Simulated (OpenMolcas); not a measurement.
**C7H9N (2,5-Dimethylpyridine): a chain of runs**

Aim: a single-point energy (HF/ANO-XS-MB), then the excited states (CASSCF(4,4)/ANO-XS-VDZ), then the excited states (CASPT2(4,4)/ANO-XS-VDZ) of C7H9N (2,5-Dimethylpyridine). 

The calculation is run with OpenMolcas 26.06.

**1. The structure to begin with**

The species is C7H9N (17 atoms), meant as a singlet with charge 0. SMILES: `Cc1ccc(C)nc1`. The shape is that of a GFN2-xTB optimisation.

Some bond lengths: C1–C2 1.496 Å, C2–C3 1.392 Å, C3–C4 1.382 Å, C4–C5 1.393 Å, C5–C6 1.497 Å, C5–N7 1.325 Å, C2–C8 1.390 Å, N7–C8 1.320 Å, C1–H9 1.091 Å, C1–H10 1.088 Å, C1–H11 1.088 Å, C3–H12 1.082 Å, C4–H13 1.080 Å, C6–H14 1.089 Å, C6–H15 1.086 Å, C6–H16 1.088 Å. Some angles: C1–C2–C3 121.7°, C1–C2–C8 121.6°, C3–C2–C8 116.6°, C2–C3–C4 119.6°, C3–C4–C5 119.0°, C4–C5–C6 121.5°, C4–C5–N7 121.6°, C6–C5–N7 116.9°, C5–N7–C8 119.0°, C2–C8–N7 124.2°.

**2. A single-point energy at HF/ANO-XS-MB (DKH2) (run 1)**

Contents of mol.xyz:

```xyz
17

C      1.629330    -2.291620     0.151510
C      0.750870    -1.081690     0.096490
C      1.179600     0.107900    -0.484410
C      0.323940     1.191940    -0.529240
C     -0.954400     1.066080     0.010520
C     -1.928870     2.202280    -0.015650
N     -1.365800    -0.064610     0.566550
C     -0.542040    -1.095850     0.606140
H      1.508030    -2.881360    -0.757950
H      2.676210    -2.006190     0.230470
H      1.367070    -2.920950     0.998770
H      2.177790     0.180680    -0.894810
H      0.636250     2.125990    -0.972520
H     -2.239310     2.405550    -1.039890
H     -2.803800     1.942910     0.572520
H     -1.474820     3.106320     0.385730
H     -0.940050    -1.987380     1.075780
```

Contents of step1.input:

```
&GATEWAY
 Coord=mol.xyz
 Basis=ANO-XS-MB
 Group=NoSym

&SEWARD
 Relativistic=R02E00

&SCF
 PrOrbitals=0
```

Command:

```sh
$ export MOLCAS_MEM=1860
$ pymolcas step1.input > step1.log
```

The program printed, cut to the lines that bear on the results:

```text
--- Start Module: gateway ---
[...]
--- Stop Module: gateway /rc=_RC_ALL_IS_WELL_ ---
--- Start Module: seward ---
[...]
      Basis functions           49
--- Stop Module: seward /rc=_RC_ALL_IS_WELL_ ---
[...]
--- Start Module: scf ---
[...]
       Convergence after  12 Iterations
[...]
::    Total SCF energy                               -324.0683367386
[...]
      Total spin, S                                     0.0000000000
[...]
      Total electronic charge=   58.000000
      Total            charge=   -0.000000
[...]
      Dipole Moment (debye):
      Origin of the operator (angstrom)=   -0.1187    0.0023    0.0519
                   X=  1.1677E+00               Y= -1.5345E-02               Z= -5.4141E-01           Total=  1.2872E+00
      Quadrupole Moment (debye*angstrom):
[...]
--- Stop Module: scf /rc=_RC_ALL_IS_WELL_ ---
[...]
```

Wall time 2.6 s (1 thread of Arm Neoverse V2, shared host); peak memory 0.38 GiB.

**3. The vertical excitations at CASSCF(4,4)/ANO-XS-VDZ (DKH2, RICD fitting, 3 states averaged) (run 2)**

mol.xyz is that of step 2.

Contents of step2.input:

```
* C7H9N CASSCF
&gateway
coord = mol.xyz
basis = ANO-XS-MB
group = NoSym
&seward
relativistic = R02E00
&rasscf
fileorb = $CurrDir/step1.ScfOrb
alter = 4
1 20 28
1 21 29
1 30 33
1 31 43
spin = 1
nactel = 4 0 0
inactive = 27
ras2 = 4
ciroot = 3 3 1
orblisting = Nothing
>>> COPY $Project.RunFile RUNFIL1
>>> COPY $Project.RasOrb INPORB
&gateway
coord = mol.xyz
basis = ANO-XS-VDZ
group = NoSym
ricd
&seward
relativistic = R02E00
>>> COPY $Project.RunFile RUNFIL2
&expbas
&rasscf
fileorb = $Project.ExpOrb
spin = 1
nactel = 4 0 0
inactive = 27
ras2 = 4
ciroot = 3 3 1
orblisting = Nothing
orbappear = Compact
```

Command:

```sh
$ export MOLCAS_MEM=1860
$ pymolcas step2.input > step2.log
```

The program printed, cut to the lines that bear on the results:

```text
--- Start Module: gateway ---
[...]
      Basis functions           49
[...]
      Number of active orbitals                  4
[...]
      Spin quantum number                      0.0
[...]
      Active orbitals                            4
[...]
      Number of CSFs                            20
[...]
      Number of root(s) required                 3
[...]
      Convergence after 79 iterations
[...]
      printout of CI-coefficients larger than  0.05 for root  1
      energy=    -324.083574
      conf/sym  1111     Coeff  Weight
             1  2200  -0.95801 0.91779
             3  2u0d  -0.24202 0.05858
             6  2020   0.05910 0.00349
             8  2002   0.13261 0.01759
[...]
      Natural orbitals and occupation numbers for root  1
      sym 1:   1.995041   1.942476   0.007052   0.055431
      Natural orbitals and occupation numbers for root  2
      sym 1:   1.000989   1.943067   0.997472   0.058472
      Natural orbitals and occupation numbers for root  3
      sym 1:   1.000417   1.992190   0.009777   0.997616
      ************************************************************************************************************************
      *                                                    Final results                                                     *
[...]
::    RASSCF root number  1 Total energy:   -324.08357371
::    RASSCF root number  2 Total energy:   -323.91011746
::    RASSCF root number  3 Total energy:   -323.89925893
[...]
      Basis functions           90
[...]
--- Start Module: expbas ---
[...]
      Convergence after 17 iterations
[...]
      Natural orbitals and occupation numbers for root  1
      sym 1:   1.997730   1.942103   0.005440   0.054727
      Natural orbitals and occupation numbers for root  2
      sym 1:   1.000640   1.994811   0.006687   0.997862
      Natural orbitals and occupation numbers for root  3
      sym 1:   0.998294   1.963531   1.001611   0.036565
      ************************************************************************************************************************
      *                                                    Final results                                                     *
[...]
::    RASSCF root number  1 Total energy:   -324.77678321
::    RASSCF root number  2 Total energy:   -324.58177775
::    RASSCF root number  3 Total energy:   -324.56311901
[...]
      Total electronic charge=   58.000000
      Total            charge=   -0.000000
[...]
```

Run time: 15 s. Hardware: 1 thread of Arm Neoverse V2, shared host; peak memory 0.38 GiB.

The roots found:

```
excited state  energy (eV)
            1        5.306
            2        5.814
```

**4. The excited states at CASPT2(4,4)/ANO-XS-VDZ (DKH2, RICD fitting, ipea shift 0.25 Eh, pt2 variant MS, 3 states averaged) (run 3)**

mol.xyz is that of step 3.

Contents of step3.input:

```
>>> EXPORT MOLCAS_PRINT=2

&GATEWAY
  Coord=mol.xyz
  Basis=ANO-XS-VDZ
  Group=NoSym
  RICD

&SEWARD
  Relativistic=R02E00

&RASSCF
  FileOrb=$CurrDir/step2.RasOrb
  Spin=1
  Nactel=4 0 0
  Inactive=27
  Ras2=4
  CIRoot=3 3 1
  OrbListing=Nothing
  OrbAppear=Compact

&CASPT2
  Multistate=all
  Imaginary=0.2

&RASSI
  NrOfJobIphs=1 all
  IphNames
  JOBMIX
  EJob
```

Command:

```sh
$ export MOLCAS_MEM=1860
$ pymolcas step3.input > step3.log
```

The program printed, cut to the lines that bear on the results:

```text
--- Start Module: gateway ---
[...]
--- Stop Module: gateway /rc=_RC_ALL_IS_WELL_ ---
[...]
      Basis functions           90
[...]
      Number of active orbitals                  4
[...]
      Spin quantum number                      0.0
[...]
      Active orbitals                            4
[...]
      Number of CSFs                            20
[...]
      Number of root(s) required                 3
[...]
      Convergence after  4 iterations
[...]
      printout of CI-coefficients larger than  0.05 for root  1
      energy=    -324.776783
      conf/sym  1111     Coeff  Weight
             1  2200  -0.95624 0.91439
             3  2u0d  -0.25273 0.06387
             6  2020   0.05205 0.00271
             8  2002   0.13333 0.01778
[...]
      Natural orbitals and occupation numbers for root  1
      sym 1:   1.997730   1.942103   0.005440   0.054727
      Natural orbitals and occupation numbers for root  2
      sym 1:   1.000640   1.994811   0.006687   0.997862
      Natural orbitals and occupation numbers for root  3
      sym 1:   0.998294   1.963531   1.001610   0.036565
      ************************************************************************************************************************
      *                                                    Final results                                                     *
[...]
::    RASSCF root number  1 Total energy:   -324.77678284
::    RASSCF root number  2 Total energy:   -324.58177803
[...]
      Total electronic charge=   58.000000
      Total            charge=   -0.000000
[...]
      Dipole Moment (debye):
      Origin of the operator (angstrom)=   -0.1187    0.0023    0.0519
                   X= -1.1347E+00               Y= -5.7676E-01               Z=  6.2715E-01           Total=  1.4190E+00
      Quadrupole Moment (debye*angstrom):
[...]
::    MS-CASPT2 Root  3     Total energy:   -325.26906817
[...]
::    RASSI State    1     Total energy:    -325.47053946642336
::    RASSI State    2     Total energy:    -325.28050861088900
::    RASSI State    3     Total energy:    -325.26906816581413
[...]
  SPIN-FREE ENERGIES:
  (Shifted by EMIN (a.u.) =       -325.4705394664)
 SF State       Relative EMIN(au)   Rel lowest level(eV)    D:o, cm**(-1)
     1             0.0000000000        0.0000000000              0.0000
     2             0.1900308555        5.1710030086          41706.9520
     3             0.2014713006        5.4823133784          44217.8394
[...]
```

It took 8.1 s on 1 thread of Arm Neoverse V2, shared host; peak memory 0.08 GiB.

The roots found:

```
excited state  energy (eV)  strength
            1        5.171    0.0113
            2        5.482    0.0010
```

**5. Results**

| quantity | value |
| --- | --- |
| run 1, HF/ANO-XS-MB: total energy | -324.06834 Eh |
| run 1, HF/ANO-XS-MB: dipole moment | 1.29 D |
| run 1, HF/ANO-XS-MB: HOMO energy | -11.69 eV |
| run 1, HF/ANO-XS-MB: LUMO energy | 1.46 eV |
| run 1, HF/ANO-XS-MB: HOMO–LUMO gap | 13.15 eV |
| run 2, CASSCF(4,4)/ANO-XS-VDZ: energy of the lowest of 3 roots | -324.77678 Eh |
| run 2, CASSCF(4,4)/ANO-XS-VDZ: dipole moment (CASSCF density) | 2.61 D |
| run 2, CASSCF(4,4)/ANO-XS-VDZ: lowest excitation energy within this active space | 5.31 eV |
| run 3, CASPT2(4,4)/ANO-XS-VDZ: energy of the lowest of 3 roots | -325.47054 Eh |
| run 3, CASPT2(4,4)/ANO-XS-VDZ: dipole moment (CASSCF density) | 2.61 D |
| run 3, CASPT2(4,4)/ANO-XS-VDZ: lowest excitation energy within this active space | 5.17 eV |

**Reading.** The orbitals (run 2, CASSCF(4,4)/ANO-XS-VDZ) are averaged over several states, so each root lies above its own optimum (it can stand above Hartree-Fock), and forces and dipoles share that bias. The orbitals (run 3, CASPT2(4,4)/ANO-XS-VDZ) are averaged over several states, so each root lies above its own optimum (it can stand above Hartree-Fock), and forces and dipoles share that bias. The brightest of the 2 transitions from the ground state lies at 5.17 eV (240 nm, f = 0.011).
